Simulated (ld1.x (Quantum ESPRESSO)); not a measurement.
**Pseudopotential generation for Au: RRKJ, PBEsol**

Task: generate the file, and judge it by its errors in other configurations, its logarithmic derivatives, its ghosts and its cutoff.

The numbers are computed with ld1.x (Quantum ESPRESSO) 7.5 (PBEsol, scalar-relativistic, spin-unpolarised reference atom).

### 1 Starting point

Typed settings, in words:

| Property | Result |
| --- | --- |
| element | gold (Au, Z = 79) |
| type | norm-conserving RRKJ (Kleinman–Bylander form) |
| frozen core | [Kr] 4d10 |
| valence charge | 33 |
| reference configuration | 4f14 5s2 5p6 5d10 6s0 6p0 (charge +1) |
| partial waves | 5p (bound): rc 1.25 bohr; 5d (bound): rc 2.20 bohr; 4f (bound): rc 0.55 bohr; 5s (bound): rc 1.25 bohr |
| local potential | the s channel |
| core correction | not asked for |

### 2 The generation run

Au.in

```
 &input
   title='Au', zed=79., rel=1, dft='PBESOL', iswitch=3,
   config='[Xe] 4f14 5d10 6s0 6p0',
   nld=4, rlderiv=2.40, eminld=-11.0, emaxld=5.0, deld=0.04
 /
 &inputp
   pseudotype=2, tm=.false., rho0=0.02, lloc=0,
   nlcc=.false.,
   file_pseudopw='Au.UPF', file_wfcaegen='ae.wfc', file_wfcncgen='nc.wfc', file_beta='beta', file_chi='chi'
 /
4
5P  2  1   6.00   0.00  1.25  1.25  0.0
5D  3  2  10.00   0.00  2.20  2.20  0.0
4F  4  3  14.00   0.00  0.55  0.55  0.0
5S  1  0   2.00   0.00  1.25  1.25  0.0
 &test
   configts(1)='4f14 5s2 5p6 5d10 6s0 6p0'
 /
```

Started as:

```sh
ld1.x < Au.in > Au.out
```

What the program wrote to Au.out (without the banner and most projector matrices):

```text
     Program LD1 v.7.5
     --------------------------- All-electron run ----------------------------

     Au
     scalar relativistic calculation

     atomic number is 79.00
     dft =PBESOL   lsd =0 sic =0 latt =0  beta=0.20 tr2=1.0E-14
     Exchange-correlation= PBESOL
                           (   1   4  10   8   0   0   0)
     mesh =1279 r(mesh) = 100.03820 a.u. xmin = -7.00 dx = 0.01250
     1 Ry =  13.60569312 eV, c = 137.03599908

     n l     nl                  e(Ry)          e(Ha)          e(eV)
     1 0     1S 1( 2.00)     -5936.3828     -2968.1914    -80768.6022
     2 0     2S 1( 2.00)     -1047.9269      -523.9635    -14257.7724
     2 1     2P 1( 6.00)      -905.9985      -452.9992    -12326.7376
     3 0     3S 1( 2.00)      -247.7971      -123.8985     -3371.4509
     3 1     3P 1( 6.00)      -206.6411      -103.3206     -2811.4959
     4 0     4S 1( 2.00)       -54.2455       -27.1227      -738.0470
     4 1     4P 1( 6.00)       -40.7518       -20.3759      -554.4564
     3 2     3D 1(10.00)      -162.6964       -81.3482     -2213.5974
     5 0     5S 1( 2.00)        -8.5955        -4.2978      -116.9480
     5 1     5P 1( 6.00)        -5.0250        -2.5125       -68.3682
     4 2     4D 1(10.00)       -24.5638       -12.2819      -334.2074
     4 3     4F 1(14.00)        -6.5894        -3.2947       -89.6538
     5 2     5D 1(10.00)        -1.1287        -0.5643       -15.3565
     6 0     6S 1( 0.00)        -0.9720        -0.4860       -13.2242
     6 1     6P 1( 0.00)        -0.4861        -0.2430        -6.6134

     final scf error:  6.0E-15 reached in  33 iterations

     Etot =  -38012.537066 Ry,  -19006.268533 Ha, -517186.914143 eV

     Ekin =   42539.440741 Ry,   21269.720370 Ha,  578778.576343 eV
     Encl =  -94560.764801 Ry,  -47280.382401 Ha,-1286564.747364 eV
     Eh   =   14722.459059 Ry,    7361.229530 Ha,  200309.259977 eV
     Exc  =    -713.672064 Ry,    -356.836032 Ha,   -9710.003099 eV

     normalization and overlap integrals

     s(1S/1S) =  1.000000  <r> =   0.0169  <r2> =    0.0004  r(max) =   0.0104
     s(2S/2S) =  1.000000  <r> =   0.0711  <r2> =    0.0060  r(max) =   0.0604
     s(2P/2P) =  1.000000  <r> =   0.0643  <r2> =    0.0050  r(max) =   0.0501
     s(3S/3S) =  1.000000  <r> =   0.1839  <r2> =    0.0387  r(max) =   0.1704
     s(3P/3P) =  1.000000  <r> =   0.1852  <r2> =    0.0398  r(max) =   0.1683
     s(4S/4S) =  1.000000  <r> =   0.4071  <r2> =    0.1870  r(max) =   0.3841
     s(4P/4P) =  1.000000  <r> =   0.4337  <r2> =    0.2138  r(max) =   0.4038
     s(3D/3D) =  1.000000  <r> =   0.1677  <r2> =    0.0329  r(max) =   0.1378
     s(5S/5S) =  1.000000  <r> =   0.9271  <r2> =    0.9647  r(max) =   0.8441
     s(5P/5P) =  1.000000  <r> =   1.0735  <r2> =    1.3047  r(max) =   0.9565
     s(4D/4D) =  1.000000  <r> =   0.4585  <r2> =    0.2429  r(max) =   0.4088
     s(4F/4F) =  1.000000  <r> =   0.4988  <r2> =    0.3017  r(max) =   0.3746
     s(5D/5D) =  1.000000  <r> =   1.5740  <r2> =    2.9519  r(max) =   1.2129
     s(6S/6S) =  1.000000  <r> =   2.6254  <r2> =    7.8201  r(max) =   2.2379
     s(6P/6P) =  1.000000  <r> =   3.6391  <r2> =   15.1674  r(max) =   2.9834

     ------------------------ End of All-electron run ------------------------

     --------------------- Generating NC pseudopotential ---------------------

      Generating local pot.: lloc=0, matching radius rcloc =   1.2500

      Wfc   5P  rcut= 1.259  Estimated cut-off energy=      113.26 Ry
      This function has    0 nodes for 0 < r <    1.259

      Wfc   5D  rcut= 2.183  Estimated cut-off energy=       49.64 Ry
      This function has    0 nodes for 0 < r <    2.183

      Wfc   4F  rcut= 0.552  Estimated cut-off energy=      968.97 Ry
      This function has    0 nodes for 0 < r <    0.552

     ------------------- End of pseudopotential generation -------------------

     [... the all-electron block is printed once more ...]


     Computing logarithmic derivative in   2.39725

       Warning: n=4, l=3 expected 0 nodes, found 1
       Setting wfc to zero for this iteration
       (This warning will only be printed once per wavefunction)

     Message from routine run_pseudo:
     Warning: convergence not achieved
     Computing logarithmic derivative in   2.39725
     Computing the partial wave expansion
       no projector for channel:   0
     R is outside the sphere for l=    1 j= 0.00
     R is outside the sphere for l=    2 j= 0.00
     R is outside the sphere for l=    3 j= 0.00

     ---------------------- Testing the pseudopotential ----------------------

     Au
     scalar relativistic calculation

     atomic number is 79.00   valence charge is 33.00
     dft =PBESOL   lsd =0 sic =0 latt =0  beta=0.20 tr2=1.0E-14
     mesh =1279 r(mesh) = 100.03820 xmin = -7.00 dx = 0.01250

     n l     nl             e AE (Ry)        e PS (Ry)    De AE-PS (Ry)
     4 3     4F   1(14.00)       -6.58943       -6.58943        0.00000
     1 0     5S   1( 2.00)       -8.59552       -8.59554        0.00002
     2 1     5P   1( 6.00)       -5.02497       -5.02498        0.00002
     3 2     5D   1(10.00)       -1.12868       -1.12868        0.00000
     2 0     6S   1( 0.00)       -0.97196       -1.03990        0.06794  !
     3 1     6P   1( 0.00)       -0.48608       -0.48910        0.00302

     eps = 4.7E-12  iter =201

     Etot =  -38012.537066 Ry,  -19006.268533 Ha, -517186.914143 eV
     Etotps = -1132.996982 Ry,    -566.498491 Ha,  -15415.209247 eV

     Ekin =    1327.075099 Ry,     663.537550 Ha,   18055.776555 eV
     Encl =   -2162.769770 Ry,   -1081.384885 Ha,  -29425.981784 eV
     Ehrt =    1005.693144 Ry,     502.846572 Ha,   13683.152289 eV
     Ecxc =     -75.166848 Ry,     -37.583424 Ha,   -1022.697061 eV
     Epseu=   -1227.828608 Ry,    -613.914304 Ha,  -16705.459246 eV

     ---------------------- End of pseudopotential test ----------------------
```

Run time: 4 s. Hardware: 1 thread of Neoverse-V2, shared host. This counts the later configuration tests of the new file too.

Partial waves on a coarse radial grid (AE all-electron, PS pseudo):

| r (bohr) | 4f AE | 4f PS | 5s AE | 5s PS |
| --- | --- | --- | --- | --- |
| 0.110 | 0.3087 | 0.0988 | 0.3712 | 0.1222 |
| 0.220 | 1.0544 | 0.8426 | -0.1367 | 0.2543 |
| 0.330 | 1.4261 | 1.5441 | -0.6945 | 0.4063 |
| 0.440 | 1.4110 | 1.4600 | -0.2514 | 0.5852 |
| 0.550 | 1.2205 | 1.2205 | 0.4485 | 0.7873 |
| 0.660 | 0.9881 | 0.9881 | 0.9612 | 0.9883 |
| 0.770 | 0.7716 | 0.7716 | 1.2055 | 1.1407 |
| 0.880 | 0.5899 | 0.5899 | 1.2414 | 1.1952 |
| 0.990 | 0.4452 | 0.4452 | 1.1517 | 1.1376 |
| 1.100 | 0.3333 | 0.3333 | 1.0025 | 1.0010 |
| 1.210 | 0.2483 | 0.2483 | 0.8368 | 0.8368 |
| 1.320 | 0.1846 | 0.1846 | 0.6785 | 0.6785 |
| 1.430 | 0.1371 | 0.1371 | 0.5389 | 0.5389 |
| 1.540 | 0.1018 | 0.1018 | 0.4215 | 0.4215 |
| 1.650 | 0.0757 | 0.0757 | 0.3260 | 0.3260 |
| 1.760 | 0.0563 | 0.0563 | 0.2498 | 0.2498 |
| 1.870 | 0.0419 | 0.0419 | 0.1902 | 0.1902 |
| 1.980 | 0.0312 | 0.0312 | 0.1439 | 0.1439 |
| 2.090 | 0.0233 | 0.0233 | 0.1085 | 0.1085 |
| 2.200 | 0.0174 | 0.0174 | 0.0814 | 0.0814 |
| 2.310 | 0.0130 | 0.0130 | 0.0609 | 0.0609 |
| 2.420 | 0.0097 | 0.0097 | 0.0454 | 0.0454 |
| 2.530 | 0.0073 | 0.0073 | 0.0338 | 0.0338 |
| 2.640 | 0.0055 | 0.0055 | 0.0251 | 0.0251 |
| 2.750 | 0.0041 | 0.0041 | 0.0186 | 0.0186 |
| 2.860 | 0.0031 | 0.0031 | 0.0138 | 0.0138 |

### 3 Testing the new file in other configurations

Au.test.in

```
 &input
   title='Au', zed=79., rel=1, dft='PBESOL', iswitch=2,
   config='[Xe] 4f14 5d10 6s0 6p0'
 /
 &test
   file_pseudo='Au.UPF', nconf=8,
   configts(1)='4f14 5s2 5p6 5d10 6s0 6p0',
   configts(2)='4f14 5s2 5p6 5d10 6s1 6p0',
   configts(3)='4f14 5s2 5p6 5d9 6s0 6p0',
   configts(4)='4f14 5s2 5p6 5d8 6s0 6p0',
   configts(5)='4f14 5s2 5p6 5d10 6s0 6p1',
   configts(6)='4f14 5s2 5p6 5d9 6s2 6p0',
   configts(7)='4f14 5s1 5p6 5d10 6s1 6p0',
   configts(8)='4f13 5s2 5p6 5d10 6s1 6p0'
 /
```

Started as:

```sh
ld1.x < Au.test.in > Au.test.out
```

Au.test.out, the pseudopotential blocks, each with the warnings that came before it:

```text
     Warning: convergence not achieved
     Warning: n=4, l=3 expected 0 nodes, found 1
     ---------------------- Testing the pseudopotential ----------------------

     Au
     scalar relativistic calculation

     atomic number is 79.00   valence charge is 33.00
     dft =PBESOL   lsd =0 sic =0 latt =0  beta=0.20 tr2=1.0E-14
     mesh =1279 r(mesh) = 100.03820 xmin = -7.00 dx = 0.01250

     n l     nl             e AE (Ry)        e PS (Ry)    De AE-PS (Ry)
     4 3     4F   1(14.00)       -6.58943       -6.58943        0.00000
     1 0     5S   1( 2.00)       -8.59552       -8.59554        0.00002
     2 1     5P   1( 6.00)       -5.02497       -5.02498        0.00002
     3 2     5D   1(10.00)       -1.12868       -1.12868        0.00000
     2 0     6S   1( 0.00)       -0.97196       -1.03990        0.06794  !
     3 1     6P   1( 0.00)       -0.48608       -0.48910        0.00302

     eps = 2.6E-11  iter =201

     Etot =  -38012.537066 Ry,  -19006.268533 Ha, -517186.914144 eV
     Etotps = -1132.996982 Ry,    -566.498491 Ha,  -15415.209247 eV

     Ekin =    1327.075099 Ry,     663.537550 Ha,   18055.776553 eV
     Encl =   -2162.769770 Ry,   -1081.384885 Ha,  -29425.981785 eV
     Ehrt =    1005.693144 Ry,     502.846572 Ha,   13683.152289 eV
     Ecxc =     -75.166848 Ry,     -37.583424 Ha,   -1022.697061 eV
     Epseu=   -1227.828608 Ry,    -613.914304 Ha,  -16705.459245 eV

     ---------------------- End of pseudopotential test ----------------------

     Warning: convergence not achieved
     ---------------------- Testing the pseudopotential ----------------------

     Au
     [...]
     n l     nl             e AE (Ry)        e PS (Ry)    De AE-PS (Ry)
     4 3     4F   1(14.00)       -5.96751       -5.92004       -0.04747  !
     1 0     5S   1( 2.00)       -7.96994       -7.94113       -0.02881  !
     2 1     5P   1( 6.00)       -4.39553       -4.37088       -0.02464  !
     3 2     5D   1(10.00)       -0.50724       -0.48802       -0.01921  !
     2 0     6S   1( 1.00)       -0.42628       -0.46988        0.04359  !
     3 1     6P   1( 0.00)       -0.05160       -0.04656       -0.00504  !

     eps = 3.9E-12  iter =201

     Etot =  -38013.230814 Ry,  -19006.615407 Ha, -517196.353070 eV
     Etotps = -1133.746432 Ry,    -566.873216 Ha,  -15425.406030 eV
     dEtot_ae =      -0.693748 Ry
     dEtot_ps =      -0.749450 Ry,   Delta E=       0.055701 Ry

     [...]
     ---------------------- End of pseudopotential test ----------------------

     Warning: convergence not achieved
     ---------------------- Testing the pseudopotential ----------------------

     Au
     [...]
     n l     nl             e AE (Ry)        e PS (Ry)    De AE-PS (Ry)
     4 3     4F   1(14.00)       -7.56358       -7.55900       -0.00458
     1 0     5S   1( 2.00)       -9.56027       -9.55986       -0.00041
     2 1     5P   1( 6.00)       -5.97702       -5.97750        0.00047
     3 2     5D   1( 9.00)       -2.01124       -2.01071       -0.00053
     2 0     6S   1( 0.00)       -1.67248       -1.76359        0.09111  !
     3 1     6P   1( 0.00)       -1.06545       -1.07159        0.00614  !

     eps = 6.9E-11  iter =201

     Etot =  -38010.976112 Ry,  -19005.488056 Ha, -517165.676280 eV
     Etotps = -1131.435972 Ry,    -565.717986 Ha,  -15393.970619 eV
     dEtot_ae =       1.560954 Ry
     dEtot_ps =       1.561010 Ry,   Delta E=      -0.000056 Ry

     [...]
     ---------------------- End of pseudopotential test ----------------------

     ---------------------- Testing the pseudopotential ----------------------

     Au
     [...]
     n l     nl             e AE (Ry)        e PS (Ry)    De AE-PS (Ry)
     4 3     4F   1(14.00)       -8.65837       -8.64381       -0.01456  !
     1 0     5S   1( 2.00)      -10.63652      -10.63373       -0.00280
     2 1     5P   1( 6.00)       -7.03417       -7.03368       -0.00049
     3 2     5D   1( 8.00)       -2.98828       -2.98530       -0.00299
     2 0     6S   1( 0.00)       -2.44354       -2.56205        0.11850  !
     3 1     6P   1( 0.00)       -1.72646       -1.73675        0.01028  !

     eps = 5.3E-15  iter =125

     Etot =  -38008.483989 Ry,  -19004.241994 Ha, -517131.769223 eV
     Etotps = -1128.944839 Ry,    -564.472419 Ha,  -15360.077027 eV
     dEtot_ae =       4.053077 Ry
     dEtot_ps =       4.052143 Ry,   Delta E=       0.000933 Ry

     [...]
     ---------------------- End of pseudopotential test ----------------------

     Warning: convergence not achieved
     ---------------------- Testing the pseudopotential ----------------------

     Au
     [...]
     n l     nl             e AE (Ry)        e PS (Ry)    De AE-PS (Ry)
     4 3     4F   1(14.00)       -6.12695       -6.12207       -0.00488
     1 0     5S   1( 2.00)       -8.13164       -8.12860       -0.00305
     2 1     5P   1( 6.00)       -4.55917       -4.55662       -0.00256
     3 2     5D   1(10.00)       -0.66373       -0.66141       -0.00232
     2 0     6S   1( 0.00)       -0.54287       -0.60232        0.05945  !
     3 1     6P   1( 1.00)       -0.13269       -0.13335        0.00066

     eps = 5.6E-13  iter =201

     Etot =  -38012.838304 Ry,  -19006.419152 Ha, -517191.012703 eV
     Etotps = -1133.300132 Ry,    -566.650066 Ha,  -15419.333817 eV
     dEtot_ae =      -0.301239 Ry
     dEtot_ps =      -0.303150 Ry,   Delta E=       0.001912 Ry

     [...]
     ---------------------- End of pseudopotential test ----------------------

     Warning: convergence not achieved
     ---------------------- Testing the pseudopotential ----------------------

     Au
     [...]
     n l     nl             e AE (Ry)        e PS (Ry)    De AE-PS (Ry)
     4 3     4F   1(14.00)       -6.19051       -6.08370       -0.10681  !
     1 0     5S   1( 2.00)       -8.18425       -8.12085       -0.06340  !
     2 1     5P   1( 6.00)       -4.59740       -4.54407       -0.05333  !
     3 2     5D   1( 9.00)       -0.65941       -0.61783       -0.04159  !
     2 0     6S   1( 2.00)       -0.49323       -0.53210        0.03887  !
     3 1     6P   1( 0.00)       -0.07741       -0.06672       -0.01069  !

     eps = 5.3E-11  iter =201

     Etot =  -38013.107863 Ry,  -19006.553931 Ha, -517194.680231 eV
     Etotps = -1133.695049 Ry,    -566.847525 Ha,  -15424.706937 eV
     dEtot_ae =      -0.570797 Ry
     dEtot_ps =      -0.698067 Ry,   Delta E=       0.127270 Ry

     [...]
     ---------------------- End of pseudopotential test ----------------------

     Warning: convergence not achieved
     ---------------------- Testing the pseudopotential ----------------------

     Au
     [...]
     n l     nl             e AE (Ry)        e PS (Ry)    De AE-PS (Ry)
     4 3     4F   1(14.00)       -7.13274       -7.14532        0.01258  !
     1 0     5S   1( 1.00)       -9.02384       -9.01476       -0.00908  !
     2 1     5P   1( 6.00)       -5.40154       -5.38388       -0.01766  !
     3 2     5D   1(10.00)       -1.38058       -1.35424       -0.02634  !
     2 0     6S   1( 1.00)       -1.06936       -1.14321        0.07385  !
     3 1     6P   1( 0.00)       -0.54024       -0.53520       -0.00504  !

     eps = 1.1E-12  iter =201

     Etot =  -38004.755513 Ry,  -19002.377757 Ha, -517081.040726 eV
     Etotps = -1125.283704 Ry,    -562.641852 Ha,  -15310.264752 eV
     dEtot_ae =       7.781553 Ry
     dEtot_ps =       7.713278 Ry,   Delta E=       0.068275 Ry

     [...]
     ---------------------- End of pseudopotential test ----------------------

     Warning: convergence not achieved
     ---------------------- Testing the pseudopotential ----------------------

     Au
     [...]
     n l     nl             e AE (Ry)        e PS (Ry)    De AE-PS (Ry)
     4 3     4F   1(13.00)       -7.69244       -7.83894        0.14650  !
     1 0     5S   1( 2.00)       -9.14110       -9.17429        0.03319  !
     2 1     5P   1( 6.00)       -5.46992       -5.44719       -0.02273  !
     3 2     5D   1(10.00)       -1.39197       -1.35419       -0.03779  !
     2 0     6S   1( 1.00)       -1.06755       -1.16438        0.09683  !
     3 1     6P   1( 0.00)       -0.53936       -0.53446       -0.00490

     eps = 4.2E-12  iter =201

     Etot =  -38006.417141 Ry,  -19003.208571 Ha, -517103.648332 eV
     Etotps = -1126.887195 Ry,    -563.443598 Ha,  -15332.081360 eV
     dEtot_ae =       6.119924 Ry
     dEtot_ps =       6.109787 Ry,   Delta E=       0.010137 Ry

     [...]
     ---------------------- End of pseudopotential test ----------------------
```

Excitation and ionisation energies from 4f14 5s2 5p6 5d10 6s0 6p0, with the error of the potential. A star marks tests that logged a warning.

```tsv
valence configuration	charge	ΔE all-electron (eV)	error AE − PS (meV)
4f14 5s2 5p6 5d10 6s1 6p0 *	0	-9.439	+758
4f14 5s2 5p6 5d9 6s0 6p0 *	+2	21.238	-0.8
4f14 5s2 5p6 5d8 6s0 6p0	+3	55.145	+13
4f14 5s2 5p6 5d10 6s0 6p1 *	0	-4.099	+26
4f14 5s2 5p6 5d9 6s2 6p0 *	0	-7.766	+1732
4f14 5s1 5p6 5d10 6s1 6p0 *	+1	105.873	+929
4f13 5s2 5p6 5d10 6s1 6p0 *	+1	83.266	+138
```

### 4 Logarithmic derivatives

Taken from the files of the generation run. The phase is arctan(r·u′/u) with u = r·R, unwrapped, with energies in Ry. A pole is an energy at which the radial function vanishes at the test radius. The pseudo phase is shifted by a multiple of π to meet the all-electron one at the reference energy. Levels narrower than the energy grid can be missing from the poles. The last column is the largest difference on the grid between −1 and +1 Ry.

| channel | radius (bohr) | reference (Ry) | poles AE | poles PS | window around the reference with phases within 0.05 rad (Ry) | largest difference near zero (rad) |
| --- | --- | --- | --- | --- | --- | --- |
| s | 2.40 | -8.60 | -8.57, 1.78 | -8.57, 1.24 | below -1.9 | 0.272 |
| p | 2.40 | -5.02 | -4.96, 3.83 | -4.96, 3.69 | the whole range | 0.047 |
| d | 2.40 | -1.13 | -0.62 | -0.61 | below 2.0 | 0.009 |
| f | 2.40 | -6.59 | -6.58, 3.74 | -6.58, 3.92 | below 1.3 | 0.020 |

Phases (rad) along the scan:

| E (Ry) | s AE | s PS | p AE | p PS |
| --- | --- | --- | --- | --- |
| -11.00 | 1.432 | 1.432 | 1.436 | 1.436 |
| -10.52 | 1.428 | 1.428 | 1.432 | 1.432 |
| -10.04 | 1.423 | 1.423 | 1.428 | 1.428 |
| -9.56 | 1.417 | 1.417 | 1.424 | 1.424 |
| -9.08 | 1.408 | 1.408 | 1.419 | 1.419 |
| -8.60 | -1.269 | -1.270 | 1.413 | 1.413 |
| -8.12 | -1.728 | -1.728 | 1.407 | 1.407 |
| -7.64 | -1.738 | -1.739 | 1.400 | 1.400 |
| -7.16 | -1.748 | -1.748 | 1.392 | 1.392 |
| -6.68 | -1.757 | -1.757 | 1.381 | 1.381 |
| -6.20 | -1.768 | -1.768 | 1.366 | 1.366 |
| -5.72 | -1.780 | -1.780 | 1.339 | 1.339 |
| -5.24 | -1.794 | -1.795 | 1.195 | 1.195 |
| -4.76 | -1.812 | -1.812 | -1.699 | -1.699 |
| -4.28 | -1.834 | -1.835 | -1.762 | -1.762 |
| -3.80 | -1.863 | -1.865 | -1.792 | -1.792 |
| -3.32 | -1.903 | -1.907 | -1.819 | -1.819 |
| -2.84 | -1.961 | -1.970 | -1.849 | -1.850 |
| -2.36 | -2.057 | -2.076 | -1.888 | -1.889 |
| -1.88 | -2.238 | -2.292 | -1.941 | -1.942 |
| -1.40 | -2.661 | -2.843 | -2.021 | -2.023 |
| -0.92 | -3.534 | -3.806 | -2.155 | -2.161 |
| -0.44 | -4.168 | -4.310 | -2.420 | -2.436 |
| 0.04 | -4.429 | -4.513 | -2.996 | -3.036 |
| 0.52 | -4.557 | -4.618 | -3.773 | -3.813 |
| 1.00 | -4.633 | -4.686 | -4.212 | -4.235 |
| 1.48 | -4.686 | -4.736 | -4.416 | -4.431 |
| 1.96 | -4.726 | -4.779 | -4.527 | -4.538 |
| 2.44 | -4.761 | -4.819 | -4.597 | -4.607 |
| 2.92 | -4.792 | -4.864 | -4.646 | -4.655 |
| 3.40 | -4.824 | -4.918 | -4.684 | -4.693 |
| 3.88 | -4.859 | -4.994 | -4.715 | -4.725 |
| 4.36 | -4.900 | -5.120 | -4.743 | -4.753 |
| 4.84 | -4.954 | -5.388 | -4.769 | -4.781 |

### 5 Plane-wave convergence, by spherical Bessel functions

A separate test, outside the generator: the pseudo-atom's Hamiltonian at the reference potential is diagonalised in spherical Bessel functions j_l(qr) that vanish at 20 bohr, with q² up to the cutoff.

Even at 400 Ry an occupied level stays 1918 mRy from its reference, so no cutoffs are read. The ghost test is not conclusive.

### 6 Results

| quantity | value |
| --- | --- |
| cutoffs | not determined |
| bound ghosts | not determined |
| largest test error (AE − PS) | +1732 meV, for 4f14 5s2 5p6 5d9 6s2 6p0 (one of 7 tests with a warning) |
| largest phase difference near zero energy, channels read | 0.272 rad |

The worst unpolarised test, 4f14 5s2 5p6 5d9 6s2 6p0, is off by 1732 meV on 7.8 eV; by total energies transferability rates as poor. Even at 400 Ry an occupied level stays 1918 mRy from its reference, so no cutoffs are read. Ghosts could not be judged. Near zero energy the largest phase difference among the channels read is 0.27 rad, in the s channel. In the s channel the atom's pole at 1.78 Ry sits lower, at 1.24 Ry, in the pseudo curve.
